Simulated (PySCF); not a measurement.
**InHBr (SMILES [Br][InH]) at USOS-MP2/3-21G**

What is the vertical ionisation energy of InHBr at USOS-MP2/3-21G? 

The results are computed with PySCF 2.14.0.

8 further runs of the same task are left out: 5 for a known fault of the program, 3 that didn't finish.

## 1. Starting point

InHBr has 3 atoms, charge 0, and is taken as a doublet. SMILES: `[Br][InH]`. Geometry: relaxed at PBE0-D4/def2-TZVP.

Bond lengths: Br1–In2 2.511 Å, In2–H3 1.772 Å. Angles: Br1–In2–H3 115.9°.

## 2. The energy at USOS-MP2/3-21G

Contents of calc.py:

```python
from pyscf import gto, scf, mp

system = gto.M(
    atom='''
Br     1.752400    -0.309300     0.917000
In    -0.424600    -0.617800    -0.295300
H     -1.338700     0.862200    -0.635000
''',
    verbose=4,
    basis='3-21g',
    max_memory=1860,
    charge=0,
    symmetry=True,
    spin=1,
)

myscf = scf.UHF(system)
myscf = myscf.newton()
myscf.kernel()

pt = mp.MP2(myscf, frozen=27).run()
energy = myscf.e_tot + 1.3 * pt.e_corr_os
print(f'total energy: {energy:.8f} hartree')
```

Started as:

```console
$ OMP_NUM_THREADS=1 python calc.py
```

The program printed:

```text
PySCF version 2.14.0

[INPUT] num. atoms = 3
[INPUT] num. electrons = 85
[INPUT] charge = 0
[INPUT] spin (= nelec alpha-beta = 2S) = 1
[INPUT] symmetry True subgroup None
[INPUT] Mole.unit = angstrom
[INPUT] Symbol           X                Y                Z      unit          X                Y                Z       unit  Magmom
[INPUT]  1 Br     1.752400000000  -0.309300000000   0.917000000000 AA    3.311556060688  -0.584492290328   1.732878856226 Bohr   0.0
[INPUT]  2 In    -0.424600000000  -0.617800000000  -0.295300000000 AA   -0.802377712490  -1.167472799756  -0.558036124584 Bohr   0.0
[INPUT]  3 H     -1.338700000000   0.862200000000  -0.635000000000 AA   -2.529776362955   1.629321864600  -1.199976089099 Bohr   0.0

nuclear repulsion = 381.1539768568
point group symmetry = Cs
symmetry origin: [ 0.87127268 -0.89451854  0.37772957]
symmetry axis x: [ 0.13280203 -0.99061792 -0.03224544]
symmetry axis y: [0.87020386 0.10096215 0.48223633]
symmetry axis z: [ 0.47445638  0.09210206 -0.87544752]
num. orbitals of irrep A' = 40
num. orbitals of irrep A" = 15
number of shells = 25
number of NR pGTOs = 138
number of NR cGTOs = 55
basis = 3-21g
ecp = {}
Freeze 0 electrons in irreps []
    85 free electrons in irreps A' A"

******** <class 'pyscf.soscf.newton_ah.SecondOrderSymAdaptedUHF'> ********
method = SecondOrderSymAdaptedUHF
initial guess = minao
damping factor = 0
level_shift factor = 0
DIIS = <class 'pyscf.scf.diis.CDIIS'>
diis_start_cycle = 1
diis_space = 8
diis_damp = 0
SCF conv_tol = 1e-09
SCF conv_tol_grad = None
SCF max_cycles = 50
direct_scf = True
direct_scf_tol = 1e-13
number electrons alpha = 43  beta = 42
******** <class 'pyscf.scf.uhf_symm.SymAdaptedUHF'> Newton solver flags ********
SCF tol = 1e-09
conv_tol_grad = None
max. SCF cycles = 50
direct_scf = True
direct_scf_tol = 1e-13
max_cycle_inner = 12
max_stepsize = 0.05
ah_start_tol = 1e+09
ah_level_shift = 0
ah_conv_tol = 1e-12
ah_lindep = 1e-14
ah_start_cycle = 1
ah_max_cycle = 40
ah_grad_trust_region = 2.5
kf_interval = 4
kf_trust_region = 5
canonicalization = True
Set conv_tol_grad to 3.16228e-05
alpha HOMO (A') = -0.158438240076575  LUMO (A") = -0.027114749967539
beta  HOMO (A') = -0.411714183441909  LUMO (A') = -0.158438240076575

WARN: alpha-A' HOMO -0.158438240076575 > system LUMO -0.158438240076575

WARN: beta-A' LUMO -0.158438240076575 < system HOMO -0.158438240076575

Initial guess E= -8275.34592110151  |g|= 0.205442
macro= 0  E= -8275.39054009496  delta_E= -0.044619  |g|= 0.0309159  3 KF 10 JK
macro= 1  E= -8275.39069690098  delta_E= -0.000156806  |g|= 7.40616e-05  3 KF 11 JK
macro= 2  E= -8275.39069690099  delta_E= -1.09139e-11  |g|= 8.77938e-06  1 KF 2 JK
Canonicalize SCF orbitals
macro X = 3  E=-8275.39069690099  |g|= 8.77938e-06  total 8 KF 27 JK
converged SCF energy = -8275.39069690099  <S^2> = 0.76099549  2S+1 = 2.0109654

******** <class 'pyscf.mp.ump2.UMP2'> ********
nocc = (np.int64(16), np.int64(15)), nmo = (28, 28)
frozen orbitals 27
E(UMP2) = -8275.45011110174  E_corr = -0.0594142007556022
E(SCS-UMP2) = -8275.45234532773  E_corr = -0.0616484267439819
E_corr(same-spin) = -0.0111330163416238
E_corr(oppo-spin) = -0.0482811844139783
total energy: -8275.45346244 hartree
```

It took 1.5 s on 1 thread of Intel Xeon Platinum 8488C (Sapphire Rapids), shared host; peak memory 0.13 GiB.

## 3. The singlet cation, same level

Contents of calc.py:

```python
from pyscf import gto, mp

system = gto.Mole()
system.atom = 'Br 1.752400 -0.309300 0.917000; In -0.424600 -0.617800 -0.295300; H -1.338700 0.862200 -0.635000'
system.charge = 1
system.verbose = 4
system.symmetry = True
system.basis = '3-21g'
system.max_memory = 1860
system.build()

mf = system.RHF()
mf.kernel()
if not mf.converged:
    mf = mf.newton().run(mf.mo_coeff, mf.mo_occ)

pt = mp.MP2(mf, frozen=27).run()
e_tot = mf.e_tot + 1.3 * pt.e_corr_os
print(f'total energy: {e_tot:.8f} hartree')
```

Started as:

```console
$ OMP_NUM_THREADS=1 python calc.py
```

The program printed:

```text
PySCF version 2.14.0

[INPUT] num. atoms = 3
[INPUT] num. electrons = 84
[INPUT] charge = 1
[INPUT] spin (= nelec alpha-beta = 2S) = 0
[INPUT] symmetry True subgroup None
[INPUT] Mole.unit = angstrom
[INPUT] Symbol           X                Y                Z      unit          X                Y                Z       unit  Magmom
[INPUT]  1 Br     1.752400000000  -0.309300000000   0.917000000000 AA    3.311556060688  -0.584492290328   1.732878856226 Bohr   0.0
[INPUT]  2 In    -0.424600000000  -0.617800000000  -0.295300000000 AA   -0.802377712490  -1.167472799756  -0.558036124584 Bohr   0.0
[INPUT]  3 H     -1.338700000000   0.862200000000  -0.635000000000 AA   -2.529776362955   1.629321864600  -1.199976089099 Bohr   0.0

nuclear repulsion = 381.1539768568
point group symmetry = Cs
symmetry origin: [ 0.87127268 -0.89451854  0.37772957]
symmetry axis x: [ 0.13280203 -0.99061792 -0.03224544]
symmetry axis y: [0.87020386 0.10096215 0.48223633]
symmetry axis z: [ 0.47445638  0.09210206 -0.87544752]
num. orbitals of irrep A' = 40
num. orbitals of irrep A" = 15
number of shells = 25
number of NR pGTOs = 138
number of NR cGTOs = 55
basis = 3-21g
ecp = {}

******** <class 'pyscf.scf.hf_symm.SymAdaptedRHF'> ********
method = SymAdaptedRHF
initial guess = minao
damping factor = 0
level_shift factor = 0
DIIS = <class 'pyscf.scf.diis.CDIIS'>
diis_start_cycle = 1
diis_space = 8
diis_damp = 0
SCF conv_tol = 1e-09
SCF conv_tol_grad = None
SCF max_cycles = 50
direct_scf = True
direct_scf_tol = 1e-13
Freeze 0 electrons in irreps []
    84 free electrons in irreps A' A"
Set gradient conv threshold to 3.16228e-05
Initial guess from minao.
init E= -8260.65700197587
HOMO (A') = -0.411714183441909  LUMO (A') = -0.158438240076575  gap/eV = 6.89199
cycle= 1 E= -8275.03680824073  delta_E= -14.4  |g|= 0.316  |ddm|= 1.57
HOMO (A') = -0.51541681204137  LUMO (A') = -0.309786680389547  gap/eV = 5.59548
cycle= 2 E= -8275.09190315469  delta_E= -0.0551  |g|= 0.156  |ddm|= 0.904
HOMO (A') = -0.591884648721451  LUMO (A') = -0.281363298908995  gap/eV = 8.44972
cycle= 3 E= -8275.10156736738  delta_E= -0.00966  |g|= 0.0266  |ddm|= 0.253
HOMO (A') = -0.592931396699627  LUMO (A') = -0.271159656910287  gap/eV = 8.75586
cycle= 4 E= -8275.10239805727  delta_E= -0.000831  |g|= 0.00678  |ddm|= 0.0885
HOMO (A') = -0.593314444420577  LUMO (A') = -0.271134080682819  gap/eV = 8.76697
cycle= 5 E= -8275.10248042506  delta_E= -8.24e-05  |g|= 0.0022  |ddm|= 0.0271
HOMO (A') = -0.593823797239171  LUMO (A') = -0.271156274156819  gap/eV = 8.78023
cycle= 6 E= -8275.10249106476  delta_E= -1.06e-05  |g|= 0.000635  |ddm|= 0.0112
HOMO (A') = -0.593989794252528  LUMO (A') = -0.270994879036847  gap/eV = 8.78914
cycle= 7 E= -8275.10249180778  delta_E= -7.43e-07  |g|= 9.65e-05  |ddm|= 0.00313
HOMO (A') = -0.594014775776906  LUMO (A') = -0.271000915640058  gap/eV = 8.78965
cycle= 8 E= -8275.10249182469  delta_E= -1.69e-08  |g|= 1.79e-05  |ddm|= 0.000454
HOMO (A') = -0.594018419141843  LUMO (A') = -0.270999122247842  gap/eV = 8.78980
cycle= 9 E= -8275.10249182522  delta_E= -5.2e-10  |g|= 5.3e-06  |ddm|= 8.12e-05
HOMO (A') = -0.59401782989115  LUMO (A') = -0.270999579080796  gap/eV = 8.78977
Extra cycle  E= -8275.10249182526  delta_E= -4.18e-11  |g|= 3.2e-06  |ddm|= 1.81e-05
converged SCF energy = -8275.10249182526

******** <class 'pyscf.mp.mp2.RMP2'> ********
nocc = 15, nmo = 28
frozen orbitals 27
E(RMP2) = -8275.17303200385  E_corr = -0.0705401785893369
E(SCS-RMP2) = -8275.17595671096  E_corr = -0.0734648856995032
E_corr(same-spin) = -0.0129038407011935
E_corr(oppo-spin) = -0.0576363378881433
total energy: -8275.17741906 hartree
```

Wall time 1.1 s (1 thread of Intel Xeon Platinum 8488C (Sapphire Rapids), shared host); peak memory 0.13 GiB.

## 4. Summary of results

Level: USOS-MP2/3-21G, 27 core orbitals frozen.

| quantity | value |
| --- | --- |
| doublet InHBr: total energy | -8275.45346 Eh |
| doublet InHBr: dipole moment (Hartree–Fock density) | 3.55 D |
| doublet InHBr: HOMO energy (Hartree–Fock orbitals) (highest over α and β) | -8.25 eV |
| doublet InHBr: LUMO energy (Hartree–Fock orbitals) (lowest over α and β) | -0.05 eV |
| doublet InHBr: correlation energy (27 core orbitals frozen) | -62.8 mEh |
| doublet InHBr: ⟨S²⟩ of the reference determinant | 0.761 |
| singlet cation: total energy | -8275.17742 Eh |
| singlet cation: HOMO energy (Hartree–Fock orbitals) | -16.16 eV |
| singlet cation: LUMO energy (Hartree–Fock orbitals) | -7.37 eV |
| singlet cation: HOMO–LUMO gap (Hartree–Fock orbitals) | 8.79 eV |
| singlet cation: correlation energy (27 core orbitals frozen) | -74.9 mEh |
| vertical ionisation energy (to the singlet cation) | 7.512 eV |

In words: Removing an electron at fixed nuclei costs 7.51 eV (725 kJ/mol). Only the singlet of the ionised species was computed; a triplet could lie lower. Mulliken charges (doublet InHBr) of the mean-field density run from -0.47 on Br1 to +0.67 on In2; they depend strongly on the basis. Relativity is left out (doublet InHBr) although the molecule holds a heavy atom. Relativity is left out (singlet cation) although the molecule holds a heavy atom.
